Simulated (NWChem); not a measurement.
Molecule: C₅H₈; SMILES C=C=C(C)C

Program: NWChem. Pople sets run with spherical d functions. Structure relaxed at the PBE0/def2-SVP level. Total energies compare along this basis series because the functional is fixed.

| level | basis functions | energy (Ha) | highest occupied level (eV) | orbital gap (eV) | dipole (D) | relative time |
|---|---|---|---|---|---|---|
| B3LYP/STO-3G | 33 | -192.9127 | -4.89 | 8.32 | 0.52 | 1 |
| B3LYP/3-21G | 61 | -194.2293 | -6.42 | 7.34 | 0.58 | 2 |
| B3LYP/6-31G* | 86 | -195.2900 | -6.38 | 7.24 | 0.58 | 4 |
| B3LYP/def2-SVP | 110 | -195.1528 | -6.56 | 7.13 | 0.63 | 3 |
| B3LYP/def2-SVPD | 164 | -195.1642 | -6.69 | 6.94 | 0.61 | 10 |
| B3LYP/def2-TZVP | 203 | -195.3717 | -6.66 | 6.95 | 0.63 | 10 |

Times are rough ratios from one shared machine.
